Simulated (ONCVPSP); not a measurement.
**An ONCV potential for manganese, from input to tests**

Task: generate the file, and judge it by its errors in other configurations, its logarithmic derivatives, its ghosts and its cutoff.

Method: ONCVPSP 4.0.1, PBEsol, scalar-relativistic.

## 1. The atom and the settings

Typed settings, in words:

* element: manganese (Mn, Z = 25)
* type: optimised norm-conserving Vanderbilt (ONCV)
* frozen core: [Ne]
* valence charge: 15
* reference configuration: 3s2 3p6 3d5 4s2
* partial waves: 3s+4s: rc 1.35 bohr, ncon 4, nbas 7, qcut 10.3 1/bohr, 2 projectors; 3p: rc 0.80 bohr, ncon 3, nbas 6, qcut 8.9 1/bohr, 2 projectors, debl 2.7 Ha; 3d: rc 1.15 bohr, ncon 4, nbas 9, qcut 12.6 1/bohr, 2 projectors, debl 0.7 Ha
* local potential: polynomial inside 0.65 bohr (lpopt 5, dvloc0 3 Ha)
* core correction: Teter function fitted to the true core (icmod 2), fcfact 0.75

The outer shells as boxes (Hund's rule for the drawing; the calculation is spin-unpolarised):

```
[Ne] core
3s [↑↓]
3p [↑↓][↑↓][↑↓]
3d [↑ ][↑ ][↑ ][↑ ][↑ ]
4s [↑↓]
```

The nodes and maxima of the atom's own shells, from an earlier all-electron run, set the scale for the radii.

All-electron outer shells of the reference configuration (PBEsol, scalar-relativistic, ld1.x):

```
shell  level (eV)  outermost node (bohr)  outermost maximum (bohr)
   2p     -629.76                      –                      0.19
   3s      -85.64                   0.34                      0.74
   3p      -54.48                   0.31                      0.75
   3d       -6.79                      –                      0.76
   4s       -5.12                   1.05                      2.51
   4p       -1.35                   1.16                      3.38
```

## 2. Generating the potential

Mn.dat

```
# ATOM AND REFERENCE CONFIGURATION
# atsym  z   nc   nv     iexc    psfile
  Mn 25.00    3    4  -116133      upf
#
#   n    l    f
    1    0    2.00
    2    0    2.00
    2    1    6.00
    3    0    2.00
    3    1    6.00
    3    2    5.00
    4    0    2.00
#
# PSEUDOPOTENTIAL AND OPTIMIZATION
# lmax
    2
#
#   l,   rc,      ep,       ncon, nbas, qcut
    0    1.35    0.00    4    7   10.30
    1    0.80    0.00    3    6    8.90
    2    1.15    0.00    4    9   12.60
#
# LOCAL POTENTIAL
# lloc, lpopt,  rc(5),   dvloc0
    4    5    0.65    3.00
#
# VANDERBILT-KLEINMAN-BYLANDER PROJECTORs
# l, nproj, debl
    0    2    3.10
    1    2    2.70
    2    2    0.70
#
# MODEL CORE CHARGE
# icmod, fcfact, rcfact
    2    0.75    0.85
#
# LOG DERIVATIVE ANALYSIS
# epsh1, epsh2, depsh
   -5.00    5.00    0.04
#
# OUTPUT GRID
# rlmax, drl
    6.00    0.01
#
# TEST CONFIGURATIONS
# ncnf
    4
# nvcnf
#   n    l    f
    4
    3    0    2.00
    3    1    6.00
    3    2    5.00
    4    0    1.00
#
    4
    3    0    2.00
    3    1    6.00
    3    2    5.00
    4    0    0.00
#
    4
    3    0    2.00
    3    1    6.00
    3    2    4.00
    4    0    0.00
#
    4
    3    0    2.00
    3    1    6.00
    3    2    5.50
    4    0    1.50
#
```

Started as:

```sh
$ oncvpsp.x < Mn.dat > Mn.out
```

The output, Mn.out (without the consistency checks and plot data):

```text
ONCVPSP  (Optimized Norm-Conservinng Vanderbilt PSeudopotential)
scalar-relativistic version 4.0.1

#   n    l    f        energy (Ha)
    1    0    2.00    -2.3602738E+02
    2    0    2.00    -2.7308692E+01
    2    1    6.00    -2.3143214E+01
    3    0    2.00    -3.1473679E+00
    3    1    6.00    -2.0021958E+00
    3    2    5.00    -2.4968332E-01
    4    0    2.00    -1.8833920E-01

Reference configufation results
  iterations    29
  all-electron total energy (Ha)   -1.15716478D+03

Begin loop to  construct optimized pseudo wave functions
and semi-local pseudopoentials for all angular momenta

Calculating optimized projector #   1

 for l=   0

    Fraction of norm inside rc  0.926049
    Optimizing pswf for qcut=  10.29 a_B^-1,  ecut=  52.98 Ha
    Residual kinetic energy error=  2.22D-07 Ha

    Energy error per electron        Cutoff
         Ha          eV             Ha
         0.01000     0.27211       24.36
         0.00100     0.02721       32.84
         0.00010     0.00272       39.49
         0.00001     0.00027       44.81

Calculating optimized projector #   2

 for l=   0

    Fraction of norm inside rc  0.036821
    Optimizing pswf for qcut=  10.29 a_B^-1,  ecut=  52.98 Ha
    Residual kinetic energy error=  1.23D-07 Ha

    Energy error per electron        Cutoff
         Ha          eV             Ha
         0.01000     0.27211       12.94
         0.00100     0.02721       27.62
         0.00010     0.00272       36.45
         0.00001     0.00027       43.20

   Wellstate for l =  1  n =  4
     eigenvalue =   0.6978
     asymptotic potential =   1.1978
     half-point radius =  2.3151

Calculating optimized projector #   1

 for l=   1

    Fraction of norm inside rc  0.432046
    Optimizing pswf for qcut=   8.92 a_B^-1,  ecut=  39.80 Ha
    Residual kinetic energy error=  1.80D-03 Ha

    Energy error per electron        Cutoff
         Ha          eV             Ha
         0.01000     0.27211       21.59
         0.00100     0.02721       61.74
         0.00010     0.00272      171.67

Calculating optimized projector #   2

 for l=   1

    Fraction of norm inside rc  0.064617
    Optimizing pswf for qcut=   8.92 a_B^-1,  ecut=  39.80 Ha
    Residual kinetic energy error=  4.19D-04 Ha

    Energy error per electron        Cutoff
         Ha          eV             Ha
         0.01000     0.27211       19.02
         0.00100     0.02721       26.13
         0.00010     0.00272      136.55
         0.00001     0.00027      305.17

   Wellstate for l =  2  n =  4
     eigenvalue =   0.4503
     asymptotic potential =   0.9503
     half-point radius =  4.8921

Calculating optimized projector #   1

 for l=   2

    Fraction of norm inside rc  0.569021
    Optimizing pswf for qcut=  12.60 a_B^-1,  ecut=  79.44 Ha
    Residual kinetic energy error=  1.16D-05 Ha

    Energy error per electron        Cutoff
         Ha          eV             Ha
         0.01000     0.27211       52.85
         0.00100     0.02721       63.46
         0.00010     0.00272       72.02
         0.00001     0.00027       83.02

Calculating optimized projector #   2

 for l=   2

    Fraction of norm inside rc  0.082445
    Optimizing pswf for qcut=  12.60 a_B^-1,  ecut=  79.44 Ha
    Residual kinetic energy error=  3.27D-06 Ha

    Energy error per electron        Cutoff
         Ha          eV             Ha
         0.01000     0.27211       44.63
         0.00100     0.02721       57.96
         0.00010     0.00272       68.05
         0.00001     0.00027       75.81

Construct Vanderbilt / Kleinmman-Bylander projectors

B matrix Hermiticity error, ll=   0
   1   2    2.5468E-04

  Orthonormal projector coefficients  2.0411E+01  2.6289E+00

B matrix Hermiticity error, ll=   1
   1   2    3.6445E-04

  Orthonormal projector coefficients  1.2884E+01  3.1985E+00

B matrix Hermiticity error, ll=   2
   1   2    5.6589E-05

  Orthonormal projector coefficients -6.1475E+00 -2.5889E+00

Model core correction analysis
  based on d2Exc/dn_idn_j

d2excae - all-electron derivatives

   -4.192311D-02   -3.886650D-02   -2.761807D-02   -2.041362D-03
   -3.886677D-02   -3.716145D-02   -2.734436D-02   -2.506734D-03
   -2.761858D-02   -2.734464D-02   -2.505313D-02   -7.852560D-03
   -2.041309D-03   -2.506576D-03   -7.850430D-03   -3.123037D-02

d2excps - pseudofunction derivatives with no core correction

   -4.609487D-02   -4.086340D-02   -3.055908D-02   -2.409956D-03
   -4.086405D-02   -3.911192D-02   -3.042512D-02   -2.637809D-03
   -3.055963D-02   -3.042539D-02   -2.692972D-02   -7.992736D-03
   -2.409997D-03   -2.637653D-03   -7.990612D-03   -3.125704D-02

rms 2nd derivative error    2.081674E-03

amplitude prefactor, scale prefactor
   15.0784    1.1293

d2excps - pseudofunction derivatives with core correction

   -3.951749D-02   -3.817525D-02   -2.920897D-02   -1.939832D-03
   -3.817528D-02   -3.758856D-02   -2.953970D-02   -2.440493D-03
   -2.920928D-02   -2.953996D-02   -2.636381D-02   -7.892897D-03
   -1.939758D-03   -2.440330D-03   -7.890770D-03   -3.122386D-02

rms 2nd derivative error    1.208724E-03

Pseudoatom total energy -103.893358

Diagnostic tests using Vanderbilt-Kleinman-Bylander pseudopotentials
  1 or more projectors used as specified by nproj input data

   l    rcore       rmatch      e in        delta e   norm test  slope test

   0   1.3510647   1.3920860  -3.1473679   0.0000016   1.0001593   1.0001529
   0   1.3510647   1.3920860  -0.1883392   0.0000047   1.0000453   1.0000379

   1   0.8028822   0.8272594  -2.0021958   0.0000634   1.0001505   1.0004882
   1   0.8028822   0.8272594   0.6978042   0.0004076   1.0004240   1.0004240

   2   1.1564548   1.1915673  -0.2496833   0.0000003   1.0000957   1.0000952
   2   1.1564548   1.1915673   0.4503167  -0.0000040   1.0002121   1.0002121

 Testing for bound ghosts
   n   l    E NL Schr. Eq   E Basis Diag.   E Cutoff

   1   0       -3.147366       -3.147354    103.97
   2   0       -0.188334       -0.038028    103.97

   2   1       -2.002132       -1.983633    237.74

   3   2       -0.249683       -0.231546    331.05

 Testing for highly-localized positive-energy ghosts
       l    <radius>/rc     E Basis Diag.   E Cutoff

       0        0.790264       12.254675    103.97  WARNING - GHOST(+)

Test configuration 0

   n   l     f        eae           eps        diff
   1   0  2.0000 -236.02738122
   2   0  2.0000  -27.30869210
   2   1  6.0000  -23.14321383
   3   0  2.0000   -3.14736793   -3.14736628    1.65D-06
   3   1  6.0000   -2.00219575   -2.00213235    6.34D-05
   3   2  5.0000   -0.24968332   -0.24968301    3.10D-07
   4   0  2.0000   -0.18833920   -0.18833447    4.73D-06

    Total energies and differences
      AE_ref= -1.15716478D+03  AE_tst= -1.15716478D+03  dif=  0.00D+00
      PS_ref= -1.03893358D+02  PS_tst= -1.03893358D+02  dif=  5.26D-13
      PSP excitation error= -5.26D-13

Test configuration 1

   n   l     f        eae           eps        diff
   1   0  2.0000 -236.33228963
   2   0  2.0000  -27.60675663
   2   1  6.0000  -23.44185977
   3   0  2.0000   -3.44982443   -3.44979645    2.80D-05
   3   1  6.0000   -2.30512070   -2.30500013    1.21D-04
   3   2  5.0000   -0.54883277   -0.54894108   -1.08D-04
   4   0  1.0000   -0.43651714   -0.43648092    3.62D-05

    Total energies and differences
      AE_ref= -1.15716478D+03  AE_tst= -1.15685488D+03  dif=  3.10D-01
      PS_ref= -1.03893358D+02  PS_tst= -1.03583445D+02  dif=  3.10D-01
      PSP excitation error= -1.11D-05

Test configuration 2

   n   l     f        eae           eps        diff
   1   0  2.0000 -236.68849547
   2   0  2.0000  -27.95261735
   2   1  6.0000  -23.78859054
   3   0  2.0000   -3.80054274   -3.80058975   -4.70D-05
   3   1  6.0000   -2.65597507   -2.65582839    1.47D-04
   3   2  5.0000   -0.89231028   -0.89261818   -3.08D-04

    Total energies and differences
      AE_ref= -1.15716478D+03  AE_tst= -1.15628482D+03  dif=  8.80D-01
      PS_ref= -1.03893358D+02  PS_tst= -1.03013401D+02  dif=  8.80D-01
      PSP excitation error=  3.57D-06

Test configuration 3

   n   l     f        eae           eps        diff
   1   0  2.0000 -237.38077616
   2   0  2.0000  -28.66941917
   2   1  6.0000  -24.50321923
   3   0  2.0000   -4.46683287   -4.46826995   -1.44D-03
   3   1  6.0000   -3.31251177   -3.31276371   -2.52D-04
   3   2  4.0000   -1.51270486   -1.51210552    5.99D-04

    Total energies and differences
      AE_ref= -1.15716478D+03  AE_tst= -1.15509120D+03  dif=  2.07D+00
      PS_ref= -1.03893358D+02  PS_tst= -1.01819754D+02  dif=  2.07D+00
      PSP excitation error= -2.29D-05

Test configuration 4

   n   l     f        eae           eps        diff
   1   0  2.0000 -235.94214621
   2   0  2.0000  -27.21150675
   2   1  6.0000  -23.04715791
   3   0  2.0000   -3.06161378   -3.06131138    3.02D-04
   3   1  6.0000   -1.91933728   -1.91902209    3.15D-04
   3   2  5.5000   -0.18061388   -0.18070872   -9.48D-05
   4   0  1.5000   -0.16897785   -0.16892075    5.71D-05

    Total energies and differences
      AE_ref= -1.15716478D+03  AE_tst= -1.15718261D+03  dif= -1.78D-02
      PS_ref= -1.03893358D+02  PS_tst= -1.03911213D+02  dif= -1.79D-02
      PSP excitation error=  2.49D-05
```

It took 3.9 s on 1 thread of Intel Xeon Platinum 8488C, shared host.

Partial waves on a coarse radial grid (AE all-electron, PS pseudo):

```
r (bohr)    3p AE   3p PS    3s AE   3s PS
   0.068  -0.3501  0.0239   0.1173  0.1181
   0.135  -0.5849  0.0924  -0.4794  0.2378
   0.202  -0.4985  0.2007  -0.6355  0.3628
   0.270  -0.2159  0.3409  -0.4170  0.4951
   0.338   0.1290  0.4975  -0.0319  0.6299
   0.405   0.4492  0.6532   0.3624  0.7599
   0.473   0.7158  0.8011   0.7012  0.8817
   0.540   0.9094  0.9288   0.9473  0.9844
   0.608   1.0387  1.0330   1.1077  1.0645
   0.675   1.1084  1.1019   1.1886  1.1147
   0.742   1.1325  1.1311   1.2096  1.1347
   0.810   1.1215  1.1214   1.1854  1.1248
   0.878   1.0851  1.0850   1.1302  1.0882
   0.945   1.0325  1.0323   1.0567  1.0311
   1.013   0.9684  0.9683   0.9714  0.9580
   1.080   0.8997  0.8996   0.8831  0.8772
   1.148   0.8278  0.8277   0.7937  0.7917
   1.215   0.7573  0.7573   0.7087  0.7082
   1.283   0.6880  0.6879   0.6276  0.6274
   1.350   0.6230  0.6229   0.5536  0.5535
   1.418   0.5610  0.5610   0.4852  0.4851
   1.485   0.5043  0.5043   0.4244  0.4243
   1.553   0.4513  0.4513   0.3692  0.3691
   1.620   0.4036  0.4036   0.3209  0.3209
   1.688   0.3596  0.3595   0.2776  0.2776
   1.755   0.3203  0.3203   0.2402  0.2402
```

Densities times 4π (e/bohr³); a dash where the program caps the true core:

```
r (bohr)  pseudo valence  true core  model core
   0.068           7.215          –       490.5
   0.202           14.28          –       305.3
   0.338           26.94      143.1       110.9
   0.473           35.77      21.01       20.85
   0.608           34.89      2.824       1.338
   0.742            26.9     0.3724   0.0001412
   0.878           17.49    0.04735    0.006745
   1.013           10.66   0.006123   9.816e-05
   1.148           6.367  0.0007963   0.0002567
   1.283           3.808   0.000105   2.548e-05
   1.418            2.33  1.406e-05   1.825e-05
   1.553           1.481  1.929e-06           0
   1.688          0.9878  2.781e-07           0
```

## 3. Transferability, from the output's test configurations

The tests as a table, with energies relative to 3s2 3p6 3d5 4s2.

| valence configuration | charge | ΔE all-electron (eV) | error AE − PS (meV) |
| --- | --- | --- | --- |
| 3s2 3p6 3d5 4s1 | +1 | 8.433 | -0.3 |
| 3s2 3p6 3d5 4s0 | +2 | 23.945 | +0.1 |
| 3s2 3p6 3d4 4s0 | +3 | 56.425 | -0.6 |
| 3s2 3p6 3d5.5 4s1.5 | 0 | -0.485 | +0.7 |

## 4. Logarithmic derivatives

Taken from the files of the generation run. The phase is arctan(r·R′/R) of the radial function R, unwrapped, with energies in Ha. A pole is an energy at which the radial function vanishes at the test radius. The pseudo phase is shifted by a multiple of π to meet the all-electron one at the reference energy. Levels narrower than the energy grid can be missing from the poles. The last column is the largest difference on the grid between −0.5 and +0.5 Ha.

| channel | radius (bohr) | reference (Ha) | poles AE | poles PS | window around the reference with phases within 0.05 rad (Ha) | largest difference near zero (rad) |
| --- | --- | --- | --- | --- | --- | --- |
| s | 1.37 | -0.19 | -2.43 | -2.43 | the whole range | 0.000 |
| p | 0.81 | -2.00 | none | none | the whole range | 0.000 |
| d | 1.17 | -0.25 | 1.57 | 1.57 | the whole range | 0.000 |

Phases (rad) along the scan:

| E (Ha) | p AE | p PS | s AE | s PS |
| --- | --- | --- | --- | --- |
| -4.96 | 0.090 | 0.090 | 0.971 | 0.971 |
| -4.48 | -0.096 | -0.096 | 0.715 | 0.715 |
| -4.00 | -0.286 | -0.286 | 0.023 | 0.023 |
| -3.52 | -0.468 | -0.468 | -0.951 | -0.951 |
| -3.04 | -0.631 | -0.631 | -1.363 | -1.363 |
| -2.56 | -0.772 | -0.772 | -1.539 | -1.539 |
| -2.08 | -0.890 | -0.890 | -1.641 | -1.641 |
| -1.60 | -0.989 | -0.989 | -1.715 | -1.715 |
| -1.12 | -1.071 | -1.071 | -1.780 | -1.780 |
| -0.64 | -1.139 | -1.139 | -1.844 | -1.844 |
| -0.16 | -1.197 | -1.197 | -1.917 | -1.917 |
| 0.32 | -1.247 | -1.247 | -2.008 | -2.008 |
| 0.80 | -1.290 | -1.290 | -2.134 | -2.134 |
| 1.28 | -1.327 | -1.327 | -2.324 | -2.324 |
| 1.76 | -1.359 | -1.359 | -2.629 | -2.630 |
| 2.24 | -1.389 | -1.389 | -3.085 | -3.088 |
| 2.72 | -1.415 | -1.415 | -3.579 | -3.583 |
| 3.20 | -1.438 | -1.438 | -3.938 | -3.942 |
| 3.68 | -1.460 | -1.460 | -4.159 | -4.163 |
| 4.16 | -1.480 | -1.480 | -4.298 | -4.303 |
| 4.64 | -1.498 | -1.498 | -4.392 | -4.396 |

## 5. Plane-wave cutoff and ghosts

Read off the output, the cutoffs (Ha) at which the residual kinetic energy of the hardest occupied pseudo-wave falls to 1 and 0.1 mHa per electron: 63 Ha and 172 Ha.

The program's own ghost test: no bound ghost flagged; GHOST(+) flagged for s at 333.5 eV.

Cutoff (Ha) at which the first wave of each channel reaches a given error (Ha per electron):

| error | s | p | d |
| --- | --- | --- | --- |
| 1.0e-02 | 24.4 | 21.6 | 52.9 |
| 3.2e-03 | 28.9 | 26.3 | 58.6 |
| 1.0e-03 | 32.8 | 61.7 | 63.5 |
| 3.2e-04 | 36.4 | 145.6 | 68.0 |
| 1.0e-04 | 39.5 | 171.7 | 72.0 |
| 3.2e-05 | 42.2 | 242.0 | 75.7 |

## 6. What came out

| quantity | value |
| --- | --- |
| cutoffs for 1 and 0.1 mHa per electron, occupied waves | 63 Ha and 172 Ha |
| bound ghosts | none found |
| GHOST(+) flags | s at 333 eV |
| largest test error (AE − PS) | +0.7 meV, for 3s2 3p6 3d5.5 4s1.5 |
| largest phase difference near zero energy, channels read | 0.000 rad |
| rms error of d²Exc/dn², without and with the model core | 2.08 and 1.21 mHa |

What this shows: The worst unpolarised test, 3s2 3p6 3d5.5 4s1.5, is off by 0.7 meV on 0.5 eV; by total energies transferability rates as very good. The potential is hard: the looser tolerance needs 63 Ha. The tighter tolerance needs 172 Ha, and converged work needs a cutoff nearer that. No bound ghost shows below the valence levels. Near zero energy the phases of the channels with partial waves agree within 0.001 rad. The program also flags highly localised states, GHOST(+) (s). These are tests on the free atom; a crystal test is still owed.
